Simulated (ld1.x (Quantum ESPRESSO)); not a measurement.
**An ultrasoft potential for Cu, from input to tests**

Do these settings give a usable potential? It is generated, then checked for transferability, scattering, ghosts and hardness.

Program: ld1.x (Quantum ESPRESSO) 7.5. Reference atom: PBE, scalar-relativistic, spherical and spin-unpolarised. All values are calculated.

**1. Settings**

Typed settings, in words:

```json
{"element": "copper (Cu, Z = 29)", "type": "ultrasoft", "frozen core": "[Ar]", "valence charge": "11", "reference configuration": "3d10 4s0.5 4p0.5", "partial waves": "4s (bound): rcut 1.80, rcutus 2.40 bohr; 4s channel at 1.5 Ry: rcut 1.80, rcutus 2.40 bohr; 4p (bound): rcut 3.40, rcutus 3.55 bohr; 4p channel at 2.65 Ry: rcut 3.40, rcutus 3.55 bohr; 3d (bound): rcut 0.84, rcutus 0.88 bohr; 3d channel at 1.85 Ry: rcut 0.84, rcutus 0.88 bohr; 4f channel at 0.05 Ry: rcut 2.70, rcutus 2.90 bohr", "local potential": "all-electron potential smoothed inside 3.20 bohr (lloc = -1)", "core correction": "not asked for", "augmentation charge": "PSQ, inside the norm-conserving radii"}
```

**2. The generation run**

Cu.in reads:

```
 &input
   title='Cu', zed=29., rel=1, dft='PBE', iswitch=3,
   config='[Ar] 3d10 4s0.5 4p0.5 4f-2',
   nld=4, rlderiv=3.85, eminld=-2.0, emaxld=5.0, deld=0.02
 /
 &inputp
   pseudotype=3, tm=.true., lloc=-1, rcloc=3.20,
   nlcc=.false.,
   which_augfun='PSQ', rmatch_augfun_nc=.true.,
   file_pseudopw='Cu.UPF', file_wfcaegen='ae.wfc', file_wfcncgen='nc.wfc', file_beta='beta', file_chi='chi', file_wfcusgen='us.wfc'
 /
7
4S  1  0   0.50   0.00  1.80  2.40  0.0
4S  1  0   0.00   1.50  1.80  2.40  0.0
4P  2  1   0.50   0.00  3.40  3.55  0.0
4P  2  1   0.00   2.65  3.40  3.55  0.0
3D  3  2  10.00   0.00  0.84  0.88  0.0
3D  3  2   0.00   1.85  0.84  0.88  0.0
4F  4  3  -2.00   0.05  2.70  2.90  0.0
 &test
   configts(1)='3d10 4s0.5 4p0.5'
 /
```

On the command line:

```
ld1.x < Cu.in > Cu.out
```

The output, Cu.out (without the banner and most projector matrices):

```text
     Program LD1 v.7.5

     !!!!!!!!!!!!!!!!!!! WARNING !!!!!!!!!!!!!!!!!!!!!!!
     Message from routine ld1_readin:
     US requires at least two energies per channel 4F
     !!!!!!!!!!!!!!!!!!!!!!!!!!!!!!!!!!!!!!!!!!!!!!!!!!!
     --------------------------- All-electron run ----------------------------

     Cu
     scalar relativistic calculation

     atomic number is 29.00
     dft =PBE   lsd =0 sic =0 latt =0  beta=0.20 tr2=1.0E-14
     Exchange-correlation= PBE
                           (   1   4   3   4   0   0   0)
     mesh =1199 r(mesh) = 100.25372 a.u. xmin = -7.00 dx = 0.01250
     1 Ry =  13.60569312 eV, c = 137.03599908

     n l     nl                  e(Ry)          e(Ha)          e(eV)
     1 0     1S 1( 2.00)      -650.6330      -325.3165     -8852.3132
     2 0     2S 1( 2.00)       -78.1687       -39.0844     -1063.5396
     2 1     2P 1( 6.00)       -67.4753       -33.7376      -918.0480
     3 0     3S 1( 2.00)        -8.5146        -4.2573      -115.8477
     3 1     3P 1( 6.00)        -5.3872        -2.6936       -73.2968
     3 2     3D 1(10.00)        -0.4542        -0.2271        -6.1794
     4 0     4S 1( 0.50)        -0.3981        -0.1991        -5.4169
     4 1     4P 1( 0.50)        -0.0934        -0.0467        -1.2705

     final scf error:  1.9E-15 reached in  34 iterations

     Etot =   -3309.553861 Ry,   -1654.776931 Ha,  -45028.774209 eV

     Ekin =    3358.784683 Ry,    1679.392342 Ha,   45698.593666 eV
     Encl =   -7966.690481 Ry,   -3983.345240 Ha, -108392.345887 eV
     Eh   =    1433.363959 Ry,     716.681979 Ha,   19501.910155 eV
     Exc  =    -135.012022 Ry,     -67.506011 Ha,   -1836.932143 eV

     normalization and overlap integrals

     s(1S/1S) =  1.000000  <r> =   0.0521  <r2> =    0.0037  r(max) =   0.0341
     s(2S/2S) =  1.000000  <r> =   0.2352  <r2> =    0.0653  r(max) =   0.1960
     s(2P/2P) =  1.000000  <r> =   0.2064  <r2> =    0.0523  r(max) =   0.1585
     s(3S/3S) =  1.000000  <r> =   0.7121  <r2> =    0.5867  r(max) =   0.6112
     s(3P/3P) =  1.000000  <r> =   0.7497  <r2> =    0.6656  r(max) =   0.6189
     s(3D/3D) =  1.000000  <r> =   1.0377  <r2> =    1.5299  r(max) =   0.6036
     s(4S/4S) =  1.000000  <r> =   2.8660  <r2> =    9.6992  r(max) =   2.2428
     s(4P/4P) =  1.000000  <r> =   4.8825  <r2> =   29.4740  r(max) =   3.4736

     ------------------------ End of All-electron run ------------------------

     --------------------- Generating US pseudopotential ---------------------

      Generating local potential from pseudized AE potential:
      Matching radius rcloc =   3.2000

      Local pseudo, rcloc= 3.183 Estimated cut-off energy=     2.38 Ry
      Wfc-us  4S rcutus= 2.417  Estimated cut-off energy=     7.75 Ry
      Wfc-us  4S rcutus= 2.417  Estimated cut-off energy=    13.00 Ry
      Wfc-us  4P rcutus= 3.517  Estimated cut-off energy=     6.06 Ry
      Wfc-us  4P rcutus= 3.517  Estimated cut-off energy=     6.55 Ry
      Wfc-us  3D rcutus= 0.889  Estimated cut-off energy=   143.41 Ry
      Wfc-us  3D rcutus= 0.889  Estimated cut-off energy=   154.04 Ry
      Wfc-us  4F rcutus= 2.880  Estimated cut-off energy=    16.58 Ry

      Problem with multipole  7  3:  7  3 l3=  6     -0.0000130

     Q pseudized with Bessel functions
     Expected ecutrho=     619.8296 due to l1=  2   l2=  3

     ------------------- End of pseudopotential generation -------------------

     [... the all-electron block is printed once more ...]


     Computing logarithmic derivative in   3.86311
     Computing logarithmic derivative in   3.86311
     Computing the partial wave expansion
     R is outside the sphere for l=    0 j= 0.00
     R is outside the sphere for l=    0 j= 0.00
     R is outside the sphere for l=    1 j= 0.00
     R is outside the sphere for l=    1 j= 0.00
     R is outside the sphere for l=    2 j= 0.00
     R is outside the sphere for l=    2 j= 0.00
     R is outside the sphere for l=    3 j= 0.00

     ---------------------- Testing the pseudopotential ----------------------

     Cu
     scalar relativistic calculation

     atomic number is 29.00   valence charge is 11.00
     dft =PBE   lsd =0 sic =0 latt =0  beta=0.20 tr2=1.0E-14
     mesh =1199 r(mesh) = 100.25372 xmin = -7.00 dx = 0.01250

     n l     nl             e AE (Ry)        e PS (Ry)    De AE-PS (Ry)
     3 2     3D   1(10.00)       -0.45418       -0.45418        0.00000
     1 0     4S   1( 0.50)       -0.39813       -0.39813        0.00000
     2 1     4P   1( 0.50)       -0.09338       -0.09338        0.00000

     eps = 2.8E-16  iter =  6

     Etot =   -3309.553861 Ry,   -1654.776931 Ha,  -45028.774209 eV
     Etotps =  -100.937222 Ry,     -50.468611 Ha,   -1373.320868 eV

     Ekin =     108.789094 Ry,      54.394547 Ha,    1480.151026 eV
     Encl =    -199.360533 Ry,     -99.680267 Ha,   -2712.438238 eV
     Ehrt =     100.935103 Ry,      50.467552 Ha,    1373.292038 eV
     Ecxc =     -15.930501 Ry,      -7.965251 Ha,    -216.745510 eV
     Epseu=     -95.370384 Ry,     -47.685192 Ha,   -1297.580183 eV

     ---------------------- End of pseudopotential test ----------------------
```

It took 1.4 s on 1 thread of Neoverse-V2, shared host. (Generation and the later configuration tests together.)

Partial waves on a coarse radial grid (AE all-electron, PS pseudo):

```
r (bohr)    4s AE   4s PS
   0.178   0.1512  0.0839
   0.355  -0.1292  0.1656
   0.533  -0.2603  0.2444
   0.710  -0.1724  0.3181
   0.888   0.0006  0.3861
   1.065   0.1767  0.4467
   1.243   0.3269  0.4996
   1.420   0.4422  0.5438
   1.598   0.5258  0.5793
   1.775   0.5812  0.6056
   1.953   0.6142  0.6229
   2.130   0.6292  0.6312
   2.308   0.6304  0.6305
   2.485   0.6211  0.6211
   2.662   0.6041  0.6041
   2.840   0.5815  0.5815
   3.018   0.5550  0.5550
   3.195   0.5262  0.5262
   3.373   0.4959  0.4959
   3.550   0.4653  0.4653
   3.728   0.4346  0.4346
   3.905   0.4046  0.4046
   4.083   0.3753  0.3753
   4.260   0.3474  0.3474
   4.438   0.3207  0.3207
   4.615   0.2955  0.2955
```

**3. Configuration tests**

Cu.test.in reads:

```
 &input
   title='Cu', zed=29., rel=1, dft='PBE', iswitch=2,
   config='[Ar] 3d10 4s0.5 4p0.5 4f-2'
 /
 &test
   file_pseudo='Cu.UPF', nconf=8,
   configts(1)='3d10 4s0.5 4p0.5',
   configts(2)='3d10 4s1 4p0',
   configts(3)='3d10 4s0 4p0',
   configts(4)='3d9 4s0 4p0',
   configts(5)='3d9 4s1 4p0',
   configts(6)='3d10 4s0 4p1',
   configts(7)='3d9 4s2 4p0',
   configts(8)='3d10 4s0.5 4p0'
 /
```

On the command line:

```
ld1.x < Cu.test.in > Cu.test.out
```

Cu.test.out, the pseudopotential blocks, each with the warnings that came before it:

```text
     ---------------------- Testing the pseudopotential ----------------------

     Cu
     scalar relativistic calculation

     atomic number is 29.00   valence charge is 11.00
     dft =PBE   lsd =0 sic =0 latt =0  beta=0.20 tr2=1.0E-14
     mesh =1199 r(mesh) = 100.25372 xmin = -7.00 dx = 0.01250

     n l     nl             e AE (Ry)        e PS (Ry)    De AE-PS (Ry)
     3 2     3D   1(10.00)       -0.45418       -0.45418        0.00000
     1 0     4S   1( 0.50)       -0.39813       -0.39813        0.00000
     2 1     4P   1( 0.50)       -0.09338       -0.09338        0.00000

     eps = 2.6E-16  iter =  6

     Etot =   -3309.553861 Ry,   -1654.776931 Ha,  -45028.774209 eV
     Etotps =  -100.937222 Ry,     -50.468611 Ha,   -1373.320867 eV

     Ekin =     108.789094 Ry,      54.394547 Ha,    1480.151027 eV
     Encl =    -199.360533 Ry,     -99.680267 Ha,   -2712.438238 eV
     Ehrt =     100.935103 Ry,      50.467552 Ha,    1373.292037 eV
     Ecxc =     -15.930501 Ry,      -7.965251 Ha,    -216.745510 eV
     Epseu=     -95.370384 Ry,     -47.685192 Ha,   -1297.580183 eV

     ---------------------- End of pseudopotential test ----------------------

     ---------------------- Testing the pseudopotential ----------------------

     Cu
     [...]
     n l     nl             e AE (Ry)        e PS (Ry)    De AE-PS (Ry)
     3 2     3D   1(10.00)       -0.37027       -0.37220        0.00193
     1 0     4S   1( 1.00)       -0.33878       -0.33904        0.00027
     2 1     4P   1( 0.00)       -0.05121       -0.05085       -0.00035

     eps = 1.1E-15  iter =  9

     Etot =   -3309.701531 Ry,   -1654.850765 Ha,  -45030.783357 eV
     Etotps =  -101.085089 Ry,     -50.542544 Ha,   -1375.332700 eV
     dEtot_ae =      -0.147670 Ry
     dEtot_ps =      -0.147867 Ry,   Delta E=       0.000197 Ry

     [...]
     ---------------------- End of pseudopotential test ----------------------

     ---------------------- Testing the pseudopotential ----------------------

     Cu
     [...]
     n l     nl             e AE (Ry)        e PS (Ry)    De AE-PS (Ry)
     3 2     3D   1(10.00)       -1.00387       -1.00228       -0.00159
     1 0     4S   1( 0.00)       -0.87409       -0.87410        0.00001
     2 1     4P   1( 0.00)       -0.48142       -0.48290        0.00149

     eps = 5.5E-17  iter =  9

     Etot =   -3309.102669 Ry,   -1654.551334 Ha,  -45022.635421 eV
     Etotps =  -100.485788 Ry,     -50.242894 Ha,   -1367.178795 eV
     dEtot_ae =       0.451193 Ry
     dEtot_ps =       0.451434 Ry,   Delta E=      -0.000241 Ry

     [...]
     ---------------------- End of pseudopotential test ----------------------

     Warning: n=3, l=2 expected 0 nodes, found 1
     ---------------------- Testing the pseudopotential ----------------------

     Cu
     [...]
     n l     nl             e AE (Ry)        e PS (Ry)    De AE-PS (Ry)
     3 2     3D   1( 9.00)       -2.17762       -2.18141        0.00379
     1 0     4S   1( 0.00)       -1.64243       -1.63265       -0.00978  !
     2 1     4P   1( 0.00)       -1.12816       -1.13076        0.00260

     eps = 4.4E-17  iter =  9

     Etot =   -3307.534761 Ry,   -1653.767381 Ha,  -45001.302955 eV
     Etotps =   -98.918278 Ry,     -49.459139 Ha,   -1345.851729 eV
     dEtot_ae =       2.019100 Ry
     dEtot_ps =       2.018944 Ry,   Delta E=       0.000156 Ry

     [...]
     ---------------------- End of pseudopotential test ----------------------

     ---------------------- Testing the pseudopotential ----------------------

     Cu
     [...]
     n l     nl             e AE (Ry)        e PS (Ry)    De AE-PS (Ry)
     3 2     3D   1( 9.00)       -1.38593       -1.39834        0.01241  !
     1 0     4S   1( 1.00)       -0.99920       -0.99605       -0.00315
     2 1     4P   1( 0.00)       -0.56486       -0.56758        0.00271

     eps = 2.2E-15  iter =  9

     Etot =   -3308.850568 Ry,   -1654.425284 Ha,  -45019.205425 eV
     Etotps =  -100.228333 Ry,     -50.114167 Ha,   -1363.675944 eV
     dEtot_ae =       0.703293 Ry
     dEtot_ps =       0.708889 Ry,   Delta E=      -0.005596 Ry

     [...]
     ---------------------- End of pseudopotential test ----------------------

     ---------------------- Testing the pseudopotential ----------------------

     Cu
     [...]
     n l     nl             e AE (Ry)        e PS (Ry)    De AE-PS (Ry)
     3 2     3D   1(10.00)       -0.52571       -0.52268       -0.00303
     1 0     4S   1( 0.00)       -0.44612       -0.44516       -0.00096
     2 1     4P   1( 1.00)       -0.12603       -0.12616        0.00013

     eps = 9.0E-15  iter = 11

     Etot =   -3309.397502 Ry,   -1654.698751 Ha,  -45026.646835 eV
     Etotps =  -100.781101 Ry,     -50.390550 Ha,   -1371.196731 eV
     dEtot_ae =       0.156359 Ry
     dEtot_ps =       0.156121 Ry,   Delta E=       0.000238 Ry

     [...]
     ---------------------- End of pseudopotential test ----------------------

     ---------------------- Testing the pseudopotential ----------------------

     Cu
     [...]
     n l     nl             e AE (Ry)        e PS (Ry)    De AE-PS (Ry)
     3 2     3D   1( 9.00)       -0.69958       -0.71521        0.01563  !
     1 0     4S   1( 2.00)       -0.42717       -0.42580       -0.00137
     2 1     4P   1( 0.00)       -0.08609       -0.08729        0.00120

     eps = 5.8E-15  iter = 10

     Etot =   -3309.556741 Ry,   -1654.778371 Ha,  -45028.813395 eV
     Etotps =  -100.932522 Ry,     -50.466261 Ha,   -1373.256921 eV
     dEtot_ae =      -0.002880 Ry
     dEtot_ps =       0.004700 Ry,   Delta E=      -0.007580 Ry

     [...]
     ---------------------- End of pseudopotential test ----------------------

     ---------------------- Testing the pseudopotential ----------------------

     Cu
     [...]
     n l     nl             e AE (Ry)        e PS (Ry)    De AE-PS (Ry)
     3 2     3D   1(10.00)       -0.67108       -0.67186        0.00078
     1 0     4S   1( 0.50)       -0.59517       -0.59565        0.00049
     2 1     4P   1( 0.00)       -0.25132       -0.25156        0.00024

     eps = 1.3E-15  iter =  9

     Etot =   -3309.469123 Ry,   -1654.734561 Ha,  -45027.621283 eV
     Etotps =  -100.852450 Ry,     -50.426225 Ha,   -1372.167485 eV
     dEtot_ae =       0.084739 Ry
     dEtot_ps =       0.084772 Ry,   Delta E=      -0.000033 Ry

     [...]
     ---------------------- End of pseudopotential test ----------------------
```

The tests as a table, with energies relative to 3d10 4s0.5 4p0.5. A star marks tests that logged a warning.

| valence configuration | charge | ΔE all-electron (eV) | error AE − PS (meV) |
| --- | --- | --- | --- |
| 3d10 4s1 4p0 | 0 | -2.009 | +2.7 |
| 3d10 4s0 4p0 | +1 | 6.139 | -3.3 |
| 3d9 4s0 4p0 * | +2 | 27.471 | +2.1 |
| 3d9 4s1 4p0 | +1 | 9.569 | -76 |
| 3d10 4s0 4p1 | 0 | 2.127 | +3.2 |
| 3d9 4s2 4p0 | 0 | -0.039 | -103 |
| 3d10 4s0.5 4p0 | +0.5 | 1.153 | -0.4 |

**4. Scattering by logarithmic derivatives**

Taken from the files of the generation run. The phase is arctan(r·u′/u) with u = r·R, unwrapped, with energies in Ry. A pole is an energy at which the radial function vanishes at the test radius. The pseudo phase is shifted by a multiple of π to meet the all-electron one at the reference energy. Levels narrower than the energy grid can be missing from the poles. The last column is the largest difference on the grid between −1 and +1 Ry.

| channel | radius (bohr) | reference (Ry) | poles AE | poles PS | window around the reference with phases within 0.05 rad (Ry) | largest difference near zero (rad) |
| --- | --- | --- | --- | --- | --- | --- |
| s | 3.86 | -0.40 | -0.11, 2.86 | -0.11, 2.86 | below 4.7 | 0.000 |
| p | 3.86 | -0.09 | 0.51, 3.58 | 0.50, 3.54 | below 1.6 | 0.006 |
| d | 3.86 | -0.45 | -0.44, 1.63, 4.91 | -0.44, 1.63 | below 3.0 | 0.006 |
| f | 3.86 | 0.05 | 2.42 | 2.46 | below 3.3 | 0.001 |

Phases (rad) along the scan:

```
E (Ry)    p AE    p PS    f AE    f PS
 -2.00   1.377   1.377   1.411   1.411
 -1.52   1.344   1.343   1.395   1.395
 -1.04   1.284   1.283   1.372   1.372
 -0.56   1.125   1.123   1.339   1.339
 -0.08  -0.279  -0.279   1.284   1.284
  0.40  -1.511  -1.514   1.168   1.168
  0.88  -1.711  -1.717   0.775   0.776
  1.36  -1.949  -1.966  -0.835  -0.828
  1.84  -3.312  -3.377  -1.392  -1.387
  2.32  -4.421  -4.423  -1.548  -1.541
  2.80  -4.602  -4.602  -1.647  -1.633
  3.28  -4.679  -4.681  -1.778  -1.736
  3.76  -4.731  -4.738  -2.320  -1.981
  4.24  -4.780  -4.801  -4.308  -3.664
  4.72  -4.844  -4.918  -4.574  -4.453
```

**5. Plane-wave convergence, by spherical Bessel functions**

This step uses the generator's waves and projectors in a separate script. Basis: spherical Bessel functions vanishing at 20 bohr, q² up to the cutoff; potential fixed at the reference.

All-electron valence levels (Ry): 4s -0.3981, 4p -0.0934, 3d -0.4542. The lowest levels of each channel (Ry) by cutoff; the last column sums, over occupied levels, occupation times the distance from the level at 400 Ry. A positive value at high cutoff is not a bound level.

```
cutoff (Ry)     s #1     p #1     d #1    f #1  Σ f·Δε (mRy)
          8  -0.3981  -0.0933   0.0333  0.0863        4874.9
         15  -0.3981  -0.0934   0.0331  0.0863        4873.4
         25  -0.3981  -0.0934   0.0329  0.0863        4871.6
         40  -0.3982  -0.0934   0.0324  0.0863        4866.1
         55  -0.3982  -0.0934   0.0279  0.0863        4821.4
         90  -0.3982  -0.0934  -0.3742  0.0863         800.3
        120  -0.3982  -0.0934  -0.4482  0.0863          60.4
        180  -0.3982  -0.0934  -0.4532  0.0863          10.1
        200  -0.3982  -0.0934  -0.4538  0.0863           4.7
        260  -0.3982  -0.0934  -0.4541  0.0863           1.1
        300  -0.3982  -0.0934  -0.4542  0.0863           0.7
        400  -0.3982  -0.0934  -0.4542  0.0863           0.0
```

The sum stays within 10 mRy from 200 Ry and within 1 mRy from 300 Ry. The sum leaves out empty levels, which can need more. Ghost test: no level below the all-electron spectrum of its channel (s, p, d, f tested).

**6. Results**

| quantity | value |
| --- | --- |
| cutoffs for 10 and 1 mRy, occupied levels | 200 Ry and 300 Ry |
| bound ghosts | none found |
| largest test error (AE − PS) | -103 meV, for 3d9 4s2 4p0 |
| largest phase difference near zero energy, channels read | 0.006 rad |
| lowest eigenvalue of the overlap (Bessel basis) | 0.418 (s) |
| density cutoff estimated by the generator | 620 Ry |

What this shows: The worst unpolarised test, 3d9 4s2 4p0, is off by 103 meV on 0.0 eV; by total energies transferability rates as poor. By its cutoff, 200 Ry for the looser tolerance, it is very hard. The slowest occupied level is 3d: taken alone it needs 200 Ry to come within 1 mRy, against 6 Ry or less for 4s. No bound ghost shows below the valence levels. Near zero energy the phases of the channels with partial waves agree within 0.006 rad. These are tests on the free atom; a crystal test is still owed.
